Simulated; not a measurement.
# K3Pd: the cost of one run

Method: DFT PBE, scalar-relativistic, plane waves, PAW.

## (1) The starting structure

Symmetry: Pm-3m, No. 221, cubic system. The conventional cell has a = 5.445 Å, b = 5.445 Å, c = 5.445 Å, α = 90.00°, β = 90.00°, γ = 90.00°. K (site symmetry 4/mmm) has 4 Pd at 3.85 Å and 8 K at 3.85 Å as nearest neighbours. Around Pd (site symmetry m-3m) lie 12 K at 3.85 Å.

Structure file:

```xyz
4
Lattice="5.4450 0.0000 0.0000 0.0000 5.4450 0.0000 0.0000 0.0000 5.4450" Properties=species:S:1:pos:R:3 pbc="T T T"
K     2.7225    2.7225    5.4450
K     2.7225    0.0000    2.7225
K     0.0000    2.7225    2.7225
Pd    5.4450    5.4450    0.0000
```

The structure comes from the Materials Project (structure only).

## (2) A distortion of lower symmetry

What differs from the listed cell: strain xx, yy, zz, yz, xz, xy = +4.6, +4.6, +4.6, -1.0, -1.0, +1.0 %; atoms moved by 0.03 Å root mean square, at most 0.05 Å.

input.yaml

```yaml
crystal:
  lattice:
    - [5.6957013985, 0.05445013, -0.05445013]
    - [0.05445013, 5.6957013985, -0.05445013]
    - [-0.05445013, -0.05445013, 5.6957013985]
  atoms:
    - { symbol: K, position: [0.5032566311, 0.5002496645, -0.0016863032] }
    - { symbol: K, position: [0.5002496645, 0.0016863032, 0.4967433689] }
    - { symbol: K, position: [0.0016863032, 0.5032566311, 0.4997503355] }
    - { symbol: Pd, position: [-0.0051925987, -0.0051925987, 0.0051925987] }
basis:
  ecutwfc: 420
kpoints:
  mp_grid: { grid: [6, 6, 6] }
hamiltonian:
  xc: pbe
scf:
  occupations: { method: gaussian, width: 0.1 }
output:
  forces: true
  stress: true
  eigenvalues: true
  populations: true
```

What time and memory should one allow on 1 thread of an x86-64 CPU, shared host?

About 10 s, with a peak of 0.5 GiB.
